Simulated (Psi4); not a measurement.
# HF/3-21G run of C2F6 (hexafluoroethane)

Aim: the energy change on altering one bond length of C2F6 (hexafluoroethane) at HF/3-21G, from 2 runs. 

Program for the calculation: Psi4 1.11.

## Step 1: The molecule

C2F6 has 8 atoms, charge 0, and is taken as a singlet. As SMILES, `FC(F)(F)C(F)(F)F`. Geometry: relaxed at PBE0-D4/def2-TZVP.

Bond lengths: F1–C2 1.325 Å, C2–F3 1.325 Å, C2–F4 1.325 Å, C2–C5 1.549 Å, C5–F6 1.325 Å, C5–F7 1.325 Å, C5–F8 1.325 Å. Some angles: F1–C2–F3 109.1°, F1–C2–F4 109.1°, F1–C2–C5 109.8°, F3–C2–F4 109.1°, F3–C2–C5 109.8°, F4–C2–C5 109.8°, C2–C5–F6 109.8°, C2–C5–F7 109.8°, C2–C5–F8 109.8°, F6–C5–F7 109.1°.

## Step 2: Energy and forces at HF/3-21G

run.py reads:

```python
import psi4

psi4.set_memory(2200000000)
psi4.set_num_threads(1)
psi4.set_output_file('c2f6.out', False)

m = psi4.geometry("""
0 1
F      1.065570    -0.767260     1.152000
C      0.662650    -0.397300    -0.054910
F      1.596070     0.361280    -0.610920
F      0.478560    -1.476610    -0.801220
C     -0.662670     0.397270     0.054890
F     -0.477000     1.479670     0.796360
F     -1.068680     0.762200    -1.152500
F     -1.594500    -0.359250     0.616310
symmetry c1
""")

psi4.set_options(dict(basis='3-21G', reference='rhf', puream=True, e_convergence=1e-09, d_convergence=1e-08, scf_type='pk'))

result = psi4.gradient("scf", molecule=m)
print('gradient / Eh bohr^-1')
print(result.np.round(6))
```

Run with:

```sh
$ python run.py
```

c2f6.out (excerpt; [...] marks lines left out):

```text
[...]
  Running in c1 symmetry.
[...]
  Nuclear repulsion =  464.042411859137815
[...]
  Multiplicity = 1
[...]
  Nalpha       = 33
  Nbeta        = 33
[...]
    Number of basis functions: 72
[...]
   @RHF iter   1:  -668.53769485076157   -5.33541e-01   9.16959e-03 DIIS/ADIIS
[...]
   @RHF iter  10:  -668.74283079644454   -9.09495e-13   2.65332e-09 DIIS
[...]
    Orbital Energies [Eh]
    ---------------------
    Doubly Occupied:
       1A    -26.259737     2A    -26.259369     3A    -26.258632
       4A    -26.258628     5A    -26.258395     6A    -26.258392
       7A    -11.513464     8A    -11.512743     9A     -1.798882
      10A     -1.771943    11A     -1.685542    12A     -1.685537
      13A     -1.674950    14A     -1.674944    15A     -1.095943
      16A     -0.956189    17A     -0.906638    18A     -0.874851
      19A     -0.874850    20A     -0.838604    21A     -0.838604
      22A     -0.763292    23A     -0.731594    24A     -0.731592
      25A     -0.731128    26A     -0.731128    27A     -0.695435
      28A     -0.695432    29A     -0.683036    30A     -0.683034
      31A     -0.681013    32A     -0.675517    33A     -0.582796
[...]
  @RHF Final Energy:  -668.74283079644454
   => Energetics <=
    Nuclear Repulsion Energy =            464.0424118591378146
    One-Electron Energy =               -1854.2868109891126096
    Two-Electron Energy =                 721.5015683335301446
    Total Energy =                       -668.7428307964445366
[...]
 Multipole Moments:
 ------------------------------------------------------------------------------------
     Multipole            Electronic (a.u.)      Nuclear  (a.u.)        Total (a.u.)
 ------------------------------------------------------------------------------------
 L = 1.  Multiply by 2.5417464519 to convert [e a0] to [Debye]
 Dipole X            :         -0.0000457           -0.0000131           -0.0000588
 Dipole Y            :         -0.0000650           -0.0000197           -0.0000847
 Dipole Z            :         -0.0000552           -0.0000148           -0.0000700
 Magnitude           :                                                    0.0001246
[...]
  -Total Gradient:
     Atom            X                  Y                   Z
    ------   -----------------  -----------------  -----------------
       1       -0.003081263535     0.003286356008    -0.013773657530
       2        0.027866022193    -0.016732953773    -0.002321127785
       3       -0.009070050789    -0.009458339280     0.006175276585
       4        0.003572157038     0.011340317957     0.008321858356
       5       -0.027881254025     0.016713966009     0.002300546420
       6       -0.003577247885    -0.011351697520    -0.008272026405
       7        0.003106711361    -0.003253188196     0.013788611200
       8        0.009064925642     0.009455538793    -0.006219480840
[...]
```

The script printed:

```text
gradient / Eh bohr^-1
[[-0.003081  0.003286 -0.013774]
 [ 0.027866 -0.016733 -0.002321]
 [-0.00907  -0.009458  0.006175]
 [ 0.003572  0.01134   0.008322]
 [-0.027881  0.016714  0.002301]
 [-0.003577 -0.011352 -0.008272]
 [ 0.003107 -0.003253  0.013789]
 [ 0.009065  0.009456 -0.006219]]
```

It took 1.9 s on 1 thread of Intel Xeon 6975P-C (Granite Rapids), shared host; peak memory 0.23 GiB.

## Step 3: The distorted shape: the energy at HF/3-21G

job.json reads:

```json
{
 "schema_name": "qcschema_input",
 "schema_version": 1,
 "molecule": {
  "schema_name": "qcschema_molecule",
  "schema_version": 2,
  "symbols": ["F", "C", "F", "F", "C", "F", "F", "F"],
  "geometry": [2.18757909, -0.43009033, 2.88214037, 1.42617064, 0.26903275, 0.60141101, 3.1900788, 1.70254119, -0.44929561, 0.90434733, -2.79038849, -1.51408637, -1.07832119, 1.77055244, 0.80890294, -0.72745574, 3.81599199, 2.21007817, -1.84556889, 2.46017019, -1.47273349, -2.83922469, 0.34093683, 1.86983298],
  "molecular_charge": 0,
  "molecular_multiplicity": 1,
  "fix_symmetry": "c1",
  "fix_com": true,
  "fix_orientation": true
 },
 "driver": "energy",
 "model": {
  "method": "scf",
  "basis": "3-21G"
 },
 "keywords": {
  "puream": true,
  "e_convergence": 1e-09,
  "d_convergence": 1e-08,
  "scf_type": "pk",
  "scf_properties": ["QUADRUPOLE", "LOWDIN_CHARGES", "DIPOLE"]
 }
}
```

Run with:

```sh
$ psi4 --qcschema job.json -n 1 --memory 2200MB
```

stdout (excerpt; [...] marks lines left out):

```text
[...]
  Running in c1 symmetry.
[...]
  Nuclear repulsion =  440.564125375084018
[...]
  Multiplicity = 1
[...]
  Nalpha       = 33
  Nbeta        = 33
[...]
    Number of basis functions: 72
[...]
   @RHF iter   1:  -668.27176847715839   -9.55871e-01   1.08800e-02 ADIIS/DIIS
[...]
   @RHF iter  15:  -668.60107868929845   -1.25056e-12   3.74758e-09 DIIS
[...]
    Orbital Energies [Eh]
    ---------------------
    Doubly Occupied:
       1A    -26.302991     2A    -26.302272     3A    -26.281541
       4A    -26.272057     5A    -26.271395     6A    -26.147410
       7A    -11.548000     8A    -11.541982     9A     -1.807604
      10A     -1.778499    11A     -1.711887    12A     -1.698073
      13A     -1.690828    14A     -1.478441    15A     -1.115009
      16A     -0.966285    17A     -0.909147    18A     -0.883662
      19A     -0.877150    20A     -0.838337    21A     -0.819791
      22A     -0.780861    23A     -0.745532    24A     -0.744251
      25A     -0.743620    26A     -0.719292    27A     -0.704901
      28A     -0.701547    29A     -0.691496    30A     -0.642081
      31A     -0.592806    32A     -0.592135    33A     -0.520963
[...]
  @RHF Final Energy:  -668.60107868929845
   => Energetics <=
    Nuclear Repulsion Energy =            440.5641253750840178
    One-Electron Energy =               -1807.4867200373798823
    Two-Electron Energy =                 698.3215159729975312
    Total Energy =                       -668.6010786892984470
[...]
 Multipole Moments:
 ------------------------------------------------------------------------------------
     Multipole            Electronic (a.u.)      Nuclear  (a.u.)        Total (a.u.)
 ------------------------------------------------------------------------------------
 L = 1.  Multiply by 2.5417464519 to convert [e a0] to [Debye]
 Dipole X            :         -9.8355931            9.9148998            0.0793067
 Dipole Y            :        -57.4845617           58.1299636            0.6454019
 Dipole Z            :        -39.7583896           40.1953081            0.4369185
 Magnitude           :                                                    0.7834098
 L = 2.  Multiply by 1.3450342976 to convert [e a0^2] to [Debye ang]
 Quadrupole XX       :       -300.0406016          269.1685968          -30.8720048
 Quadrupole XY       :         66.4569694          -66.0104695            0.4464999
[...]
```

The result, in JSON:

```text
{
 "driver": "energy",
 "model": {
  "method": "scf",
  "basis": "3-21G"
 },
 "success": true,
 "return_result": -668.6010786892984,
 "properties": {
  "calcinfo_nbasis": 72,
  "calcinfo_nmo": 72,
  "calcinfo_nalpha": 33,
  "calcinfo_nbeta": 33,
  "calcinfo_natom": 8,
  "nuclear_repulsion_energy": 440.564125375084,
  "return_energy": -668.6010786892984,
  "scf_one_electron_energy": -1807.4867200373799,
  "scf_two_electron_energy": 698.3215159729975,
  "scf_dipole_moment": [0.07930673223892448, 0.6454019089702356, 0.4369185162488307],
  "scf_total_energy": -668.6010786892984,
  "scf_iterations": 15
 }
}
```

It took 1.4 s on 1 thread of Intel Xeon 6975P-C (Granite Rapids), shared host; peak memory 0.23 GiB.

## Step 4: Summary of results

Level: HF/3-21G.

| quantity | value |
| --- | --- |
| first shape: total energy | -668.74283 Eh |
| first shape: dipole moment | 0.00 D |
| first shape: HOMO energy | -15.86 eV |
| first shape: LUMO energy | 7.57 eV |
| first shape: HOMO–LUMO gap | 23.43 eV |
| first shape: largest force on an atom | 1.676 eV/Å |
| distorted shape: total energy | -668.60108 Eh |
| distorted shape: dipole moment | 1.99 D |
| distorted shape: HOMO energy | -14.18 eV |
| distorted shape: LUMO energy | 0.59 eV |
| distorted shape: HOMO–LUMO gap | 14.76 eV |
| energy change with the C2–F4 bond stretched from 1.325 to 1.988 Å | 3.857 eV |

What this shows: With the C2–F4 bond stretched from 1.325 to 1.988 Å the energy rises by 3.86 eV (372 kJ/mol). The first shape isn't relaxed at this level, so the change isn't measured from a minimum. The largest force (first shape) is 1.68 eV/Å: the shape isn't a stationary point for this species at this level.
